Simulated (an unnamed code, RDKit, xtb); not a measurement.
# C6H8F+: which of the isomers drawn lies lowest?

A sample of isomers of C6H8F+ (charge +1) is drawn. Aim: find which of them has the lowest free energy at 298.15 K, then its properties. The sample is small against all isomers, and the most stable one of this formula need not be in it.

Plan: many cheap relaxations first (GFN2-xTB), then density-functional screening, relaxation at B3LYP-D3(BJ)/def2-SVP, vibrations (at GFN2-xTB) and a final energy. The numbers are computed, not measured.

1 further run of the same task is left out (set aside as unsound or not needed).

## Step 1: Possible bonding patterns

Isomers were taken from a list of plausible structures; this is a sample, not all of them. That gives 14 candidates.

```csv
label,SMILES,spin
c260,CC#C[C+](C)CF,singlet
c274,C[C@]1(F)C=C[CH+]C1,singlet
c323,C[C+]1C=C(F)CC1,singlet
c443,C#C[C+](CC)CF,singlet
c506,CCc1c[c+]1CF,singlet
c581,CC(C)c1c[c+]1F,singlet
c589,C=C[C+](C)/C=C/F,singlet
c625,C#CC[C+](C)CF,singlet
c627,CC1=C[C+](C)[C@@H]1F,singlet
c701,F[C@@H]1C=CCC[CH+]1,singlet
c712,C[C+]1C=C[C@H](F)C1,singlet
c763,CCCc1[cH+]c1F,singlet
c793,CC1=C[CH+]C[C@@H]1F,singlet
c892,C[C@H](F)[C+]1C=CC1,singlet
```

Candidates are built by distance geometry, with a force field where one applies, in up to four conformers (letters a to d).

## Step 2: First filter: tight binding

All 27 starts are relaxed the same way. One of them, c443a (taken from a list of plausible isomers, embedded by distance geometry and MMFF94), in full:

Input file start.xyz:

```xyz
15
c443a
C      2.171934     1.931236    -0.973320
C      1.173786     1.344817    -0.808701
C     -0.053641     0.601129    -0.730349
C     -0.042127    -0.943082    -0.779518
C     -0.170443    -1.574820     0.569471
C     -1.325847     1.284419    -0.402907
F     -2.378262     0.625865    -0.972672
H      3.082091     2.487251    -1.097682
H      0.880583    -1.243386    -1.264619
H     -0.843643    -1.274507    -1.471847
H     -1.148067    -1.294854     0.988746
H      0.665205    -1.264656     1.242313
H     -0.139530    -2.632438     0.462859
H     -1.506062     1.316761     0.647014
H     -1.334768     2.310381    -0.807822
```

Launch:

```console
xtb start.xyz --gfn 2 --opt --chrg 1
```

The program printed:

```text
* xtb version 6.7.1
   ID    Z sym.   atoms
    1    6 C      1-6
    2    9 F      7
    3    1 H      8-15

           -------------------------------------------------
          |                Calculation Setup                |
           -------------------------------------------------

          program call               : xtb start.xyz --gfn 2 --opt --chrg 1
          coordinate file            : start.xyz
          omp threads                :                     4

           -------------------------------------------------
          |                 G F N 2 - x T B                 |
           -------------------------------------------------

      * Hamiltonian:
        H0-scaling (s, p, d)           1.850000    2.230000    2.230000
        zeta-weighting                 0.500000
      * Dispersion:
        s8                             2.700000
        a1                             0.520000
        a2                             5.000000
        s9                             5.000000
      * Repulsion:
        kExp                           1.500000    1.000000
        rExp                           1.000000
      * Coulomb:
        alpha                          2.000000
        third order                    shell-resolved
        anisotropic                    true
        a3                             3.000000
        a5                             4.000000
        cn-shift                       1.200000
        cn-exp                         4.000000
        max-rad                        5.000000

          ...................................................
          :                      SETUP                      :
          :.................................................:
          :  # basis functions                  36          :
          :  # atomic orbitals                  36          :
          :  # shells                           22          :
          :  # electrons                        38          :
          :  max. iterations                   250          :
          :  Hamiltonian                  GFN2-xTB          :
          :  restarted?                      false          :
          :  GBSA solvation                  false          :
          :  PC potential                    false          :
          :  electronic temp.          300.0000000     K    :
          :  accuracy                    1.0000000          :
          :  -> integral cutoff          0.2500000E+02      :
          :  -> integral neglect         0.1000000E-07      :
          :  -> SCF convergence          0.1000000E-05 Eh   :
          :  -> wf. convergence          0.1000000E-03 e    :
          :  Broyden damping             0.4000000          :
          :  net charge                          1          :
          :  unpaired electrons                  0          :
          ...................................................

[... 7 lines left out ...]
   *** convergence criteria satisfied after 12 iterations ***
[... 61 lines left out ...]
          :   energy convergence         0.5000000E-05 Eh   :
[... 27 lines left out ...]
 * total energy  :   -21.0719608 Eh     change       -0.7522516E-10 Eh
[... 33 lines left out ...]
 * total energy  :   -21.0905264 Eh     change       -0.2608411E-02 Eh
[... 33 lines left out ...]
 * total energy  :   -21.0918802 Eh     change       -0.1593106E-02 Eh
[... 33 lines left out ...]
 * total energy  :   -21.0928948 Eh     change       -0.5228684E-03 Eh
[... 33 lines left out ...]
 * total energy  :   -21.0936830 Eh     change       -0.2791131E-03 Eh
[... 35 lines left out ...]
 * total energy  :   -21.0939497 Eh     change       -0.1280601E-03 Eh
[... 35 lines left out ...]
 * total energy  :   -21.0940595 Eh     change       -0.6209077E-04 Eh
[... 35 lines left out ...]
 * total energy  :   -21.0940864 Eh     change       -0.8500336E-05 Eh
[... 35 lines left out ...]
 * total energy  :   -21.0940976 Eh     change       -0.3661338E-05 Eh
[... 35 lines left out ...]
 * total energy  :   -21.0941019 Eh     change       -0.1430221E-05 Eh
[... 7 lines left out ...]
 total energy gain   :        -0.0221411 Eh      -13.8938 kcal/mol
[... 54 lines left out ...]
          |                Final Singlepoint                |
[... 19 lines left out ...]
          :  -> wf. convergence          0.1000000E-03 e    :
[... 39 lines left out ...]
         :: total energy             -21.094101858699 Eh    ::
[... 54 lines left out ...]
                             5      0.102
     4   6      3.971 --     3      1.146     9      0.957    10      0.913
                             5      0.854
     5   6      3.949 --    12      0.985    11      0.981    13      0.948
                             4      0.854     3      0.102
     6   6      3.918 --     3      1.102     7      0.977    14      0.882
                            15      0.872
     7   9      1.078 --     6      0.977
     8   1      0.963 --     1      0.943
     9   1      0.988 --     4      0.957
[... 5 lines of this table left out ...]
    15   1      0.974 --     6      0.872
 ---------------------------------------------------------------------------

Topologies differ in total number of bonds
Writing topology from bond orders to xtbtopo.mol

molecular dipole:
                 x           y           z       tot (Debye)
 q only:        0.823       1.156      -0.946
   full:        0.923       1.358      -0.983       4.863
molecular quadrupole (traceless):
                xx          xy          yy          xz          yz          zz
 q only:       -1.519       4.239       7.546      -2.371      -3.281      -6.027
  q+dip:       -0.219       5.143       7.617      -2.451      -2.872      -7.399
   full:       -2.166       4.011       7.540      -2.249      -3.424      -5.374

           -------------------------------------------------
          |                Geometry Summary                 |
           -------------------------------------------------

      molecular mass/u    :       99.1263446
   center of mass at/Å    :       -0.2577307       0.3761838      -0.4784874
  moments of inertia/u·Å² :        0.1403123E+03   0.2515420E+03   0.3548531E+03
rotational constants/cm⁻¹ :        0.1201437E+00   0.6701716E-01   0.4750595E-01

 * 11 selected distances

     #   Z          #   Z                                           value/Å
     1   6          2   6                                         1.2118967
     3   6          4   6                                         1.4499342
     3   6          6   6                                         1.4681731 (max)
     6   6          7   9                                         1.3509810
     4   6          9   1                                         1.0892838
     4   6         10   1                                         1.0934843
     5   6         11   1                                         1.0857652 (min)
     5   6         12   1                                         1.0861518
     5   6         13   1                                         1.0867117
     6   6         14   1                                         1.1040657
     6   6         15   1                                         1.1051855

 * 3 distinct bonds (by element types)

   Z      Z             #   av. dist./Å        max./Å        min./Å
   1 H    6 C           7     1.0929497     1.1051855     1.0857652
   6 C    6 C           3     1.3766680     1.4681731     1.2118967
   6 C    9 F           1     1.3509810     1.3509810     1.3509810

optimized geometry written to: xtbopt.xyz

           -------------------------------------------------
          | TOTAL ENERGY              -21.094101858699 Eh   |
          | GRADIENT NORM               0.000582749460 Eh/α |
          | HOMO-LUMO GAP               1.995157970155 eV   |
           -------------------------------------------------

------------------------------------------------------------------------
------------------------------------------------------------------------
 total:
```

Hardware: 4 threads of Arm Neoverse V1, shared host.

## Step 3: What the search left

27 of the 27 relaxations converged; 2 ended on a minimum already found. 25 distinct structures remain, the lowest 22 here:

```csv
label,start,SMILES after,spin,energy (kcal/mol),note
c323a,drawn,C[C+]1C=C(F)CC1,singlet,0.0,
c793a,drawn,CC1=C[CH+]C[C@@H]1F,singlet,14.0,
c712a,drawn,C[C+]1C=C[C@H](F)C1,singlet,14.7,
c701a,drawn,F[C@@H]1[C@H]2[CH+]CC[C@@H]12,singlet,24.0,bonds changed
c274a,drawn,C[C@]1(F)C=C[CH+]C1,singlet,27.4,
c627a,drawn,CC1=C[C+](C)[C@@H]1F,singlet,36.4,
c589a,drawn,C=C[C+](C)/C=C/F,singlet,39.6,
c589b,drawn,C=C[C+](C)/C=C/F,singlet,39.7,
c589d,drawn,C=C[C+](C)/C=C/F,singlet,39.8,
c260a,drawn,CC#C[C+](C)CF,singlet,39.9,
c589c,drawn,C=C[C+](C)/C=C/F,singlet,40.0,
c506b,drawn,CCc1c[c+]1CF,singlet,52.0,
c506d,drawn,CCc1c[c+]1CF,singlet,52.0,
c892b,drawn,[CH3][CH]([F])[C]1[CH][CH][CH2]1 ‡,singlet,53.2,
c506c,drawn,CCc1c[c+]1CF,singlet,53.6,
c892a,drawn,[CH3][CH]([F])[C]1[CH][CH][CH2]1 ‡,singlet,53.7,
c625b,drawn,[CH][C]1[CH2][C]1([CH3])[CH2][F] ‡,singlet,58.1,bonds changed
c625a,drawn,[CH][C]1[CH2][C]1([CH3])[CH2][F] ‡,singlet,58.8,bonds changed
c443a,drawn,C#C[C+](CC)CF,singlet,61.0,
c581a,drawn,CC(C)c1c[c+]1F,singlet,63.9,
c581b,drawn,CC(C)c1c[c+]1F,singlet,64.4,
c763d,drawn,CCCc1[cH+]c1F,singlet,65.7,
```

‡ marks the bonded skeleton alone, with all bonds drawn single: no Lewis structure was assigned that passes a check against the bond lengths.

## Step 4: Screening with a density functional

A choice of the minima (the low ones first, few conformers of a pattern, up to a cap) and the lowest that fell apart get a single point at r2SCAN-D4/def2-SVP on the tight-binding geometry, and one at HF/STO-3G for comparison. The lowest singlets are also tried as triplets at the same geometry (label ending in t). The first, c323a:

Input file input.yaml:

```yaml
crystal:
  periodic: [false, false, false]
  atoms:
    - {symbol: C, position_ang: [-0.654072, -1.880110, -1.335696]}
    - {symbol: C, position_ang: [-0.082306, -0.629844, -0.858083]}
    - {symbol: C, position_ang: [-0.729956, 0.600714, -0.825965]}
    - {symbol: C, position_ang: [0.134651, 1.541353, -0.309883]}
    - {symbol: C, position_ang: [1.445012, 0.977796, 0.043340]}
    - {symbol: C, position_ang: [1.296105, -0.496192, -0.332762]}
    - {symbol: F, position_ang: [-0.139382, 2.793652, -0.139213]}
    - {symbol: H, position_ang: [-0.602886, -2.646334, -0.558058]}
    - {symbol: H, position_ang: [-0.057700, -2.280421, -2.160068]}
    - {symbol: H, position_ang: [-1.683592, -1.764443, -1.662038]}
    - {symbol: H, position_ang: [-1.738118, 0.793191, -1.148837]}
    - {symbol: H, position_ang: [1.666761, 1.136056, 1.104635]}
    - {symbol: H, position_ang: [2.251586, 1.487092, -0.495103]}
    - {symbol: H, position_ang: [1.455591, -1.161421, 0.520579]}
    - {symbol: H, position_ang: [2.030138, -0.809698, -1.080860]}
basis:
  gaussian:
    orbitals: def2-SVP
total_charge: 1
hamiltonian:
  xc: {name: r2SCAN}
  dispersion: d4
scf:
  lower_state_search: off
```

Launch:

```console
dft run input.yaml --threads 4 --pin off --max-ram 7830MiB --events-out events.jsonl --progress --plain --runs-dir runs
```

The program printed:

```text
Warning: RAYON_NUM_THREADS=4 ignored (pool sized by the plan → 4); use --threads N
Functional definition: r2SCAN
  name "r2SCAN"
  parameter k0 = 0.174
  parameter k1 = 0.065
  parameter a1 = 4.9479
  exchange = r2scan_x(k0 = k0, k1 = k1, a1 = a1)
  correlation = r2scan_c
these checks for a lower state are left out or cut short: stability, starts, cluster_reference, orbital_swaps, neighbouring_geometries, increment
1560 factors; their error is unknown
mean field evaluation 1: about -9036.3006 eV, gradient 7.5e1 eV
mean field evaluation 2: about -9029.1804 eV, gradient 9.0e1 eV
mean field evaluation 4: about -9049.9767 eV, gradient 5.9e0 eV
mean field evaluation 8: about -9050.0736 eV, gradient 2.3e-1 eV
mean field evaluation 16: about -9049.9786 eV, gradient 5.3e-4 eV
mean field -9049.97855116 eV, -332.5805774594 hartree, gradient 3.3e-6 eV, S^2 0.000000; 0 other end points of the search recorded, 0 dependent functions left out
reference -9049.97856050 eV, -332.5805778027 hartree; 26, 26 occupied and 112, 112 virtual orbitals, 1560 factors
Total energy: -9050.05573716 eV, -332.5834139925 hartree
Checks for a lower state left out: stability, starts, cluster_reference, orbital_swaps, neighbouring_geometries, increment
```

Wall time 1.8 s (4 threads of Arm Neoverse V1, shared host); peak memory 0.18 GiB.

Relative energies in kcal/mol, each column from its lowest structure that stays in one piece:

```csv
label,SMILES,spin,GFN2-xTB,HF/STO-3G,r2SCAN-D4/def2-SVP
c323a,C[C+]1C=C(F)CC1,singlet,0.0,0.0,0.0
c793a,CC1=C[CH+]C[C@@H]1F,singlet,14.0,23.1,17.1
c712a,C[C+]1C=C[C@H](F)C1,singlet,14.7,23.3,18.4
c274a,C[C@]1(F)C=C[CH+]C1,singlet,27.4,32.6,28.3
c701a,F[C@@H]1[C@H]2[CH+]CC[C@@H]12,singlet,24.0,41.3,35.7
c323at,C[C+]1C=C(F)CC1,triplet,–,–,76.5
c793at,CC1=C[CH+]C[C@@H]1F,triplet,–,–,83.6
c712at,C[C+]1C=C[C@H](F)C1,triplet,–,–,85.6
```

## Step 5: Relaxing the best candidates

3 candidates are relaxed at B3LYP-D3(BJ)/def2-SVP (chosen among the lowest in one piece). The first, c323a:

input.yaml: that of step 4 with these lines changed.

```diff
@@ -23,5 +23,7 @@
 hamiltonian:
-  xc: {name: r2SCAN}
-  dispersion: d4
+  xc: {name: B3LYP}
+  dispersion: d3bj
 scf:
   lower_state_search: off
+relax:
+  f_tol: 0.006
```

Launch:

```console
dft run input.yaml --threads 4 --pin off --max-ram 7830MiB --events-out events.jsonl --progress --plain --runs-dir runs
```

The program printed:

```text
Warning: RAYON_NUM_THREADS=4 ignored (pool sized by the plan → 4); use --threads N
The last accepted step is kept in runs//last_step.txt (removed where the run ends without a failure and the disk answers)
Functional definition: B3LYP
  name "B3LYP"
  parameter a0 = 0.2
  parameter ax = 0.72
  parameter ac = 0.81
  exchange = (1 - a0 - ax)*slater_x + ax*b88_x + a0*exact_x
  correlation = (1 - ac)*vwn_rpa_c + ac*lyp_c
these checks for a lower state are left out or cut short: stability, starts, cluster_reference, orbital_swaps, neighbouring_geometries, increment
1586 factors; integrals over basis functions are off by at most 3.4e-4 eV
mean field evaluation 1: about -9042.2235 eV, gradient 7.3e1 eV
mean field evaluation 2: about -9039.2629 eV, gradient 7.9e1 eV
mean field evaluation 4: about -9054.9595 eV, gradient 4.5e0 eV
mean field evaluation 8: about -9055.0477 eV, gradient 8.3e-2 eV
mean field evaluation 16: about -9055.0477 eV, gradient 7.9e-6 eV
mean field -9055.04773572 eV, -332.7668665561 hartree, gradient 7.9e-6 eV, S^2 0.000000; 0 other end points of the search recorded, 0 dependent functions left out
the calculation of the forces begins
reference -9055.04800259 eV, -332.7668763631 hartree; 26, 26 occupied and 112, 112 virtual orbitals, 1586 factors
relax step   1: F+E_penalty+E_count = -9055.63509673 eV  Δ(F+E_penalty+E_count) = +0.000e0 eV  max|allowed force component| = 5.629e-1 eV/Å  Δτ_max = 0.0000 Å  (15 SCF iters, accepted)
these checks for a lower state are left out or cut short: stability, starts, cluster_reference, orbital_swaps, neighbouring_geometries, increment
1586 factors; integrals over basis functions are off by at most 3.5e-4 eV
mean field -9055.09184436 eV, -332.7684875186 hartree, gradient 1.2e-6 eV, S^2 0.000000; 0 other end points of the search recorded, 0 dependent functions left out
the calculation of the forces begins
reference -9055.09211279 eV, -332.7684973833 hartree; 26, 26 occupied and 112, 112 virtual orbitals, 1586 factors
relax step   2: F+E_penalty+E_count = -9055.67703859 eV  Δ(F+E_penalty+E_count) = -4.194e-2 eV  max|allowed force component| = 2.540e-1 eV/Å  Δτ_max = 0.0246 Å  (22 SCF iters, accepted)
these checks for a lower state are left out or cut short: stability, starts, cluster_reference, orbital_swaps, neighbouring_geometries, increment
1586 factors; integrals over basis functions are off by at most 3.6e-4 eV
mean field evaluation 32: about -9055.0976 eV, gradient 1.2e-6 eV
mean field -9055.09763739 eV, -332.7687004084 hartree, gradient 1.2e-6 eV, S^2 0.000000; 0 other end points of the search recorded, 0 dependent functions left out
the calculation of the forces begins
reference -9055.09790644 eV, -332.7687102960 hartree; 26, 26 occupied and 112, 112 virtual orbitals, 1586 factors
relax step   3: F+E_penalty+E_count = -9055.68193386 eV  Δ(F+E_penalty+E_count) = -4.895e-3 eV  max|allowed force component| = 5.472e-2 eV/Å  Δτ_max = 0.0143 Å  (22 SCF iters, accepted)
[... 5 lines left out ...]
relax step   4: F+E_penalty+E_count = -9055.68204438 eV  Δ(F+E_penalty+E_count) = -1.105e-4 eV  max|allowed force component| = 1.701e-2 eV/Å  Δτ_max = 0.0032 Å  (15 SCF iters, accepted)
[... 5 lines left out ...]
relax step   5: F+E_penalty+E_count = -9055.68207200 eV  Δ(F+E_penalty+E_count) = -2.763e-5 eV  max|allowed force component| = 1.269e-2 eV/Å  Δτ_max = 0.0059 Å  (13 SCF iters, accepted)
[... 5 lines left out ...]
relax step   6: F+E_penalty+E_count = -9055.68207793 eV  Δ(F+E_penalty+E_count) = -5.929e-6 eV  max|allowed force component| = 1.330e-2 eV/Å  Δτ_max = 0.0022 Å  (13 SCF iters, accepted)
these checks for a lower state are left out or cut short: stability, starts, cluster_reference, orbital_swaps, neighbouring_geometries, increment
1586 factors; integrals over basis functions are off by at most 3.6e-4 eV
mean field -9055.09775746 eV, -332.7687048211 hartree, gradient 1.5e-6 eV, S^2 0.000000; 0 other end points of the search recorded, 0 dependent functions left out
the calculation of the forces begins
reference -9055.09802650 eV, -332.7687147080 hartree; 26, 26 occupied and 112, 112 virtual orbitals, 1586 factors
relax step   7: F+E_penalty+E_count = -9055.68208740 eV  Δ(F+E_penalty+E_count) = -9.468e-6 eV  max|allowed force component| = 1.747e-3 eV/Å  Δτ_max = 0.0009 Å  (12 SCF iters, accepted)
Total energy: -9055.68235644 eV, -332.7901884370 hartree
Atom 0 at    -0.659807    -1.889283    -1.341922 Å, force    -0.000371    -0.000149     0.000074 eV/Å
Atom 1 at    -0.092168    -0.619729    -0.858418 Å, force    -0.000544    -0.000493     0.001747 eV/Å
Atom 2 at    -0.747459     0.610017    -0.828338 Å, force     0.000430    -0.000781    -0.001347 eV/Å
Atom 3 at     0.142166     1.542062    -0.305924 Å, force    -0.000182     0.000011    -0.000125 eV/Å
Atom 4 at     1.463969     0.982529     0.049407 Å, force     0.000287     0.000092     0.000524 eV/Å
Atom 5 at     1.303260    -0.497094    -0.326718 Å, force    -0.000086     0.000607    -0.001039 eV/Å
Atom 6 at    -0.132477     2.784709    -0.136223 Å, force     0.000010    -0.000182     0.000150 eV/Å
Atom 7 at    -0.590246    -2.655043    -0.547923 Å, force     0.000197     0.000131    -0.000186 eV/Å
Atom 8 at    -0.040141    -2.276112    -2.172221 Å, force     0.000009     0.000029    -0.000089 eV/Å
Atom 9 at    -1.700436    -1.795165    -1.675094 Å, force     0.000140     0.000011    -0.000111 eV/Å
Atom 10 at    -1.767565     0.819350    -1.150986 Å, force     0.000012     0.000539     0.000354 eV/Å
Atom 11 at     1.678144     1.158802     1.119160 Å, force     0.000015     0.000511     0.000358 eV/Å
Atom 12 at     2.262087     1.508063    -0.505839 Å, force    -0.000079    -0.000521     0.000280 eV/Å
Atom 13 at     1.442535    -1.179206     0.530556 Å, force    -0.000108     0.000536    -0.000254 eV/Å
Atom 14 at     2.029971    -0.832510    -1.087529 Å, force     0.000270    -0.000341    -0.000334 eV/Å
Dipole moment:     0.164338    -0.465475    -0.044175 e Å
Checks for a lower state left out: stability, starts, cluster_reference, orbital_swaps, neighbouring_geometries, increment
```

Run time: 14 s. Hardware: 4 threads of Arm Neoverse V1, shared host; peak memory 0.35 GiB.

Energy change by step (eV): 0.0000, -0.0419, -0.0468, -0.0469, -0.0470, -0.0470, -0.0470.

After the run. Bond lengths: C1–C2 1.472 Å, C2–C3 1.394 Å, C3–C4 1.390 Å, C4–C5 1.479 Å, C2–C6 1.498 Å, C5–C6 1.535 Å, C4–F7 1.284 Å, C1–H8 1.105 Å, C1–H9 1.106 Å, C1–H10 1.097 Å, C3–H11 1.090 Å, C5–H12 1.105 Å, C5–H13 1.105 Å, C6–H14 1.104 Å, C6–H15 1.104 Å. Some angles: C1–C2–C3 125.9°, C1–C2–C6 123.1°, C3–C2–C6 111.0°, C2–C3–C4 107.4°, C3–C4–C5 114.1°, C3–C4–F7 124.2°, C5–C4–F7 121.7°, C4–C5–C6 102.3°, C2–C6–C5 105.3°, C2–C1–H8 109.7°.

(Continued in part 2 of 2.)
